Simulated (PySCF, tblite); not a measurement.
# C₇H₆ClOP: geometry, infrared bands and NMR shifts

Aim: predict the infrared bands and NMR shifts of C₇H₆ClOP (`CC(=O)c1pcccc1Cl`).

The runs use tblite 0.8.0 and PySCF 2.14.0, with density-fitted response routines of our own; the level of theory stands in each step. All values are computed, except where a source is named. Atoms are numbered from 0 throughout.

## (1) Starting geometry

16 atoms, charge 0, multiplicity 1; geometry from: force field or distance geometry start.

Bonds of the start (Å): C0–C1 1.46, C1–O2 1.28, C1–C3 1.44, C3–P4 1.76, P4–C5 1.75, C5–C6 1.38, C6–C7 1.35, C7–C8 1.37, C8–Cl9 1.78, C8–C3 1.37, C0–H10 1.11, C0–H11 1.11, C0–H12 1.14, C5–H13 1.09, C6–H14 1.10, C7–H15 1.09.

## (2) Optimising the geometry with GFN2-xTB

What the job is given:

```
{"job": {"kind": "relax", "xc": "GFN2-xTB", "basis": "xTB"}, "charge": 0, "multiplicity": 1}
C     -2.724600     0.269400    -0.391100
C     -1.693300    -0.733400    -0.135800
O     -2.088000    -1.948800    -0.015500
C     -0.284300    -0.470800     0.008100
P      0.785900    -1.830900     0.336300
C      2.436000    -1.275400     0.461600
C      2.624300     0.082400     0.305500
C      1.659800     1.000400     0.071000
C      0.319600     0.755700    -0.069500
Cl    -0.744800     2.147000    -0.381600
H     -2.588400     0.714200    -1.397500
H     -2.878700     1.012500     0.412100
H     -3.737300    -0.253100    -0.443700
H      3.274800    -1.940300     0.653300
H      3.660600     0.437100     0.396300
H      1.970800     2.043000    -0.018200
```

Launch:

```
$ OMP_NUM_THREADS=1 python probes_run.py task.json out
```

This one command runs all jobs of the session in turn.

Log:

```text
step      E/eV     max force
  0    -792.30774    4.997
  1    -792.64851    4.489
  2    -792.81595    0.841
  3    -792.87609    0.666
  4    -792.96179    0.513
  5    -793.00372    0.689
  6    -793.02967    0.549
  7    -793.04786    0.362
  8    -793.06311    0.472
  9    -793.07599    0.355
 10    -793.08669    0.415
 11    -793.09592    0.417
 12    -793.10250    0.257
 13    -793.10513    0.115
 14    -793.10597    0.082
 15    -793.10643    0.062
 16    -793.10686    0.059
 17    -793.10719    0.037
 18    -793.10741    0.032
 19    -793.10757    0.033
 20    -793.10770    0.033
 21    -793.10781    0.024
 22    -793.10790    0.020
 23    -793.10799    0.023
 24    -793.10810    0.030
 25    -793.10821    0.030
 26    -793.10831    0.029
 27    -793.10837    0.023
 28    -793.10841    0.014
 29    -793.10844    0.010
```

Along the way:

```
step  energy from step 0 (eV)  largest force (eV/Å)
   0                   0.0000                4.9972
   1                  -0.3408                4.4893
   2                  -0.5082                0.8413
   3                  -0.5684                0.6657
   4                  -0.6540                0.5133
   5                  -0.6960                0.6886
   6                  -0.7219                0.5493
   7                  -0.7401                0.3620
   8                  -0.7554                0.4719
   9                  -0.7683                0.3553
  10                  -0.7790                0.4149
  11                  -0.7882                0.4170
  12                  -0.7948                0.2568
  13                  -0.7974                0.1150
  14                  -0.7982                0.0817
  15                  -0.7987                0.0615
  16                  -0.7991                0.0590
  17                  -0.7994                0.0373
  18                  -0.7997                0.0320
  19                  -0.7998                0.0326
  20                  -0.8000                0.0326
  21                  -0.8001                0.0236
  22                  -0.8002                0.0199
  23                  -0.8003                0.0227
  24                  -0.8004                0.0298
  25                  -0.8005                0.0297
  26                  -0.8006                0.0290
  27                  -0.8006                0.0230
  28                  -0.8007                0.0139
  29                  -0.8007                0.0096
```

Distances of close pairs at the start and the end, largest changes first:

```
  bond  before (Å)  after (Å)  change (Å)
 C1–O2       1.284      1.216      -0.068
C0–H12       1.141      1.088      -0.053
 C1–C3       1.440      1.484      +0.043
C8–Cl9       1.779      1.740      -0.040
 C0–C1       1.461      1.497      +0.036
 C6–C7       1.352      1.384      +0.032
C0–H10       1.109      1.088      -0.021
 C7–C8       1.370      1.389      +0.019
```

The end geometry stands in the next job.

## (3) Harmonic vibrations with GFN2-xTB

What the job is given:

```
{"job": {"kind": "ir", "xc": "GFN2-xTB", "basis": "xTB"}, "charge": 0, "multiplicity": 1}
C     -2.761444     0.190124    -0.397437
C     -1.677329    -0.803300    -0.115070
O     -1.929197    -1.985276     0.019899
C     -0.252430    -0.409107     0.011509
P      0.668203    -1.885915     0.320075
C      2.271678    -1.237461     0.437215
C      2.614365     0.090927     0.308232
C      1.688924     1.089782     0.062132
C      0.328195     0.848958    -0.079149
Cl    -0.615225     2.278700    -0.383563
H     -2.575498     0.694213    -1.343211
H     -2.804053     0.940246     0.388981
H     -3.711288    -0.338101    -0.446951
H      3.061244    -1.951654     0.630630
H      3.653735     0.377321     0.402802
H      2.032521     2.109487    -0.025053
```

Log:

```text
mode    cm-1     km/mol
  1     -39.3      4.94
  2      70.4      0.11
  3     168.3      0.04
  4     211.1      6.62
  5     253.4      2.06
  6     256.1      8.72
  7     283.9      0.01
  8     299.7      0.27
  9     384.3      3.38
 10     408.1      1.73
 11     422.6      5.16
 12     521.8      7.57
 13     559.1      1.92
 14     604.3     21.88
 15     615.4      2.09
 16     701.1      1.15
 17     763.8     19.23
 18     837.9      3.10
 19     868.5      0.87
 20     889.5     16.32
 21     926.1      0.09
 22     953.5      0.18
 23     987.3     15.52
 24    1019.2      7.99
 25    1113.7      5.73
 26    1181.3     48.58
 27    1199.6     32.61
 28    1245.2    224.70
 29    1327.2     31.51
 30    1366.8     31.18
 31    1376.2     32.59
 32    1448.1     38.17
 33    1453.6     19.87
 34    1489.2     68.84
 35    1538.6     57.08
 36    1683.6    219.58
 37    3028.1      5.93
 38    3032.2      8.23
 39    3043.4     17.14
 40    3050.9     12.36
 41    3061.6     24.33
 42    3095.0     10.15
```

Which atoms move in the most intense modes:

```
cm⁻¹  km/mol                                  atoms
1181    48.6   H14 21 %, C3 20 %, H15 18 %, C8 14 %
1200    32.6  H14 32 %, H13 24 %, H15 23 %, C1 10 %
1245   224.7             C1 43 %, H15 22 %, C3 15 %
1376    32.6    C3 26 %, C8 22 %, C6 19 %, H15 13 %
1448    38.2           H10 39 %, H11 35 %, H12 18 %
1489    68.8                       C7 53 %, C6 17 %
1539    57.1     C6 37 %, C8 22 %, C5 16 %, C3 13 %
1684   219.6                       C1 60 %, O2 37 %
```

## (4) Chemical shifts: PBE0/pcSseg-1

The job, as its differences from that of step 3:

```diff
@@ -1,2 +1,2 @@
-{"job": {"kind": "ir", "xc": "GFN2-xTB", "basis": "xTB"}, "charge": 0, "multiplicity": 1}
+{"job": {"kind": "nmr", "xc": "PBE0", "basis": "pcSseg-1"}, "charge": 0, "multiplicity": 1}
 C     -2.761444     0.190124    -0.397437
```

Level: GIAO PBE0/pcSseg-1 NMR shielding, non-relativistic, gas phase.

Log:

```text
coarse grid: 15656 points
cycle   1  E = -1146.1385871210  dE =  1.825e+00  |g| = 8.411e-01  |ddm| = 4.327e+00
cycle   2  E = -1145.6232454845  dE =  5.153e-01  |g| = 1.794e+00  |ddm| = 3.802e+00
cycle   3  E = -1146.2775961711  dE = -6.544e-01  |g| = 1.941e-01  |ddm| = 3.136e+00
cycle   4  E = -1146.2848367747  dE = -7.241e-03  |g| = 9.043e-02  |ddm| = 3.388e-01
cycle   5  E = -1146.2868016442  dE = -1.965e-03  |g| = 3.025e-02  |ddm| = 1.730e-01
cycle   6  E = -1146.2870588325  dE = -2.572e-04  |g| = 7.622e-03  |ddm| = 4.655e-02
cycle   7  E = -1146.2870715387  dE = -1.271e-05  |g| = 3.424e-03  |ddm| = 1.155e-02
cycle   8  E = -1146.2870742280  dE = -2.689e-06  |g| = 8.981e-04  |ddm| = 3.629e-03
final grid: 145568 points
cycle   9  E = -1146.3562665301  dE = -2.046e-05  |g| = 1.362e-02  |ddm| = 4.714e-02
cycle  10  E = -1146.3561373047  dE =  1.292e-04  |g| = 2.789e-02  |ddm| = 4.712e-02
cycle  11  E = -1146.3563052158  dE = -1.679e-04  |g| = 2.364e-03  |ddm| = 3.636e-02
cycle  12  E = -1146.3563062926  dE = -1.077e-06  |g| = 5.971e-04  |ddm| = 2.833e-03
cycle  13  E = -1146.3563063793  dE = -8.673e-08  |g| = 2.388e-04  |ddm| = 1.051e-03
cycle  14  E = -1146.3563063954  dE = -1.607e-08  |g| = 6.254e-05  |ddm| = 3.525e-04
cycle  15  E = -1146.3563063963  dE = -8.945e-10  |g| = 2.424e-05  |ddm| = 1.051e-04
converged SCF energy = -1146.3563063963

GIAO shielding tensors (ppm)
atom      isotropic    diamagn.    paramagn.     s11        s22        s33       span
  0 C      151.640     251.389     -99.749    138.329    142.428    174.162     35.833
  1 C      -14.959     244.369    -259.328   -108.785    -33.362     97.269    206.054
  2 O     -318.306     398.686    -716.992   -874.880   -382.655    302.617   1177.498
  3 C       16.986     263.975    -246.989   -113.097     20.096    143.960    257.057
  4 P       23.303     967.192    -943.889   -350.067    -68.806    488.783    838.849
  5 C       16.541     266.834    -250.293   -158.516     29.930    178.209    336.725
  6 C       44.820     254.105    -209.285    -68.037     35.097    167.400    235.438
  7 C       47.991     252.142    -204.151    -43.064     38.158    148.878    191.942
  8 C       36.781     252.942    -216.161    -48.026     38.737    119.633    167.659
  9 Cl     652.119    1148.733    -496.614    479.986    595.320    881.050    401.063
 10 H       28.651      29.574      -0.923     24.041     30.765     31.148      7.107
 11 H       28.613      29.603      -0.990     23.903     30.838     31.097      7.194
 12 H       29.029      26.806       2.223     24.836     27.644     34.606      9.770
 13 H       22.459      30.047      -7.588     19.093     21.129     27.154      8.061
 14 H       23.698      28.908      -5.210     19.635     24.147     27.313      7.678
 15 H       23.994      31.000      -7.006     19.081     23.219     29.680     10.598
```

It took 2.5 min on 1 thread, shared host.

The references, computed at this level on geometries of the same kind, shield at (ppm): ¹H TMS 31.72, ¹³C TMS 186.9, ¹⁷O H2O 336.1, ³¹P H3PO4 318.4, ³⁵Cl HCl 950. Their shielding less the atom's gives the shift. The references are single molecules in the gas phase, so shifts against H2O, NH3 or PH3 are not on the usual liquid scales. Atoms listed in one row are averaged.

```
        atoms                                     environment  σ (ppm)  δ (ppm)  δ scaled to CDCl3
           C1                          ketone carbonyl carbon    -15.0    201.9              195.1
           C5                                     aromatic CH     16.5    170.4              164.4
           C3                     substituted aromatic carbon     17.0    169.9              163.9
           C8                aromatic carbon bearing chlorine     36.8    150.1              144.6
           C6                                     aromatic CH     44.8    142.1              136.8
           C7                                     aromatic CH     48.0    138.9              133.7
           C0                   methyl carbon α to a carbonyl    151.6     35.3               32.5
          H13                      hydrogen on an aromatic CH    22.46     9.26               8.83
          H14                      hydrogen on an aromatic CH    23.70     8.02               7.67
          H15                      hydrogen on an aromatic CH    23.99     7.72               7.39
H10, H11, H12     hydrogen on a methyl carbon α to a carbonyl    28.76     2.95               2.89
           O2                                   ketone oxygen   -318.3    654.4                  –
           P4  phosphorus bonded to 2 C, in a 6-membered ring     23.3    295.1                  –
          Cl9                            chlorine bonded to C      652      298                  –
```

The scaled column applies a straight-line fit of computed shieldings to shifts measured in CDCl3, with any fitted terms for Cl, Br or S neighbours (root-mean-square error 0.16 ppm for H, 1.9 ppm for C).

The run also stored atomic charges by several schemes (e):

```
atoms  Mulliken    IAO  Hirshfeld  ESP fit
   C0     -0.22  -0.47      -0.13    -0.42
   C1      0.29   0.38       0.15     0.48
   O2     -0.37  -0.42      -0.22    -0.46
   C3     -0.52  -0.30      -0.09     0.31
   P4      0.64   0.48       0.14    -0.13
   C5     -0.41  -0.39      -0.11     0.02
   C6     -0.01  -0.11      -0.03    -0.38
   C7     -0.01  -0.16      -0.06     0.22
   C8     -0.10   0.01       0.03    -0.40
  Cl9     -0.09  -0.03       0.02    -0.02
```

Mayer bond orders: C0–C1 1.06, C1–O2 1.93, C1–C3 0.96, C3–P4 1.31, P4–C5 1.29, C5–C6 1.43, C6–C7 1.46, C7–C8 1.38, C8–Cl9 1.13, C8–C3 1.26.

Ring of atoms C3, P4, C5, C6, C7, C8: NICS(0) -7.3, NICS(1) -9.9, NICS(1)zz -23.1 ppm.

The fields below are evaluated on a grid from the run's orbitals.

Frontier orbitals at PBE0/pcSseg-1, with the share of their density that lies nearest to each atom:

```
orbital  energy (eV)                                   lies on
   HOMO        -7.33                  O2 44 %; P4 27 %; C3 8 %
   LUMO        -2.53  P4 31 %; C1, C3 about 13 % each; C6 10 %
```

ELF in a plane through or near 14 of the atoms.

Ten even steps from ' ' (0.00) to '@' (1.00):
```
                                                        
                            ..                          
                        ..====--..                      
                ++%%==  ::##%%%%**--..                  
              ==@@@@@@::::%%@@==####==..                
              --@@@@@@**  **::##::@@**                  
                ##@@@@**::++##..##%%--                  
      ..@@@@%%::==--%%==##..##**++..  ----..            
      **@@@@@@####%%::**::##==--    --****--..          
      ++@@@@@@--%%**==::==%%%%++..--++..--##%%##::      
        ==##**++++**::  ====::==##**@@----@@@@@@**      
            ..**====**--##%%::##==%%++**++@@@@@@**      
          --%%%%----%%==--%%##--==--++::  **@@@@::      
        ==@@@@@@%%**##::##..==  ##==**##--              
        --@@@@@@**::++..==--++..@@--**@@##              
          ==%%++    ++@@@@@@++..##%%%%##++              
                    ++@@@@@@--  --====--..              
                    ::**##**..                          
                      ..::..                            
                                                        
```
The map spans 12.6 Å across and 9.7 Å up, centred on the molecule. Atoms in the plane (x, y in Å): C0 (2.8, 0.1), C1 (1.6, -0.9), O2 (1.8, -2.1), C3 (0.2, -0.4), P4 (-0.8, -1.9), C5 (-2.4, -1.2), C6 (-2.6, 0.2), C7 (-1.6, 1.2), C8 (-0.3, 0.9), Cl9 (0.7, 2.3), H12 (3.7, -0.5), H13 (-3.2, -1.8), H14 (-3.7, 0.5), H15 (-1.9, 2.2).

On the surface of density 0.002 e/bohr³ the electrostatic potential runs from -1.68 V near O2 to 1.22 V near H14.

## (5) What came out

| quantity | value |
| --- | --- |
| strongest single infrared mode (GFN2-xTB) | 1245 cm⁻¹, 225 km/mol |
| zero-point energy (GFN2-xTB) | 68.2 kcal/mol |
| ¹³C shifts against TMS (PBE0/pcSseg-1) | 201.9, 170.4, 169.9, 150.1, 142.1, 138.9, 35.3 ppm |
| ¹H shifts against TMS (PBE0/pcSseg-1) | 9.26, 8.02, 7.72, 2.95 ppm |
| ¹⁷O shifts against H2O (PBE0/pcSseg-1) | 654.4 ppm |
| ³¹P shifts against H3PO4 (PBE0/pcSseg-1) | 295.1 ppm |
| ³⁵Cl shifts against HCl (PBE0/pcSseg-1) | 298 ppm |
| surface potential, least and greatest | -1.68 V and 1.22 V |

In words: Relaxing lowered the energy by 0.801 eV in 29 steps; the bonded pair that moved most is C1–O2, from 1.284 to 1.216 Å. The lowest mode is imaginary (39i cm⁻¹), so the xTB geometry is not a minimum. GFN2-xTB is a fitted tight-binding method: band positions and strengths are rough. Its intensities can rank the bands wrongly. C1 (ketone carbonyl carbon) lies farthest downfield among carbon, at 201.9 ppm; the double bond to the heteroatom, with no lone-pair donor beside it, deshields it most. At PBE0/pcSseg-1: The widest tensor belongs to O2: span 1177 ppm, with a paramagnetic part of -717 ppm. NICS(1)zz of -23 ppm above the planar ring from C3 marks a diatropic (aromatic) ring current. By nearest atom (PBE0/pcSseg-1), the HOMO sits on O2 44 %; P4 27 % and the LUMO on P4 31 %; C1, C3 about 13 % each.
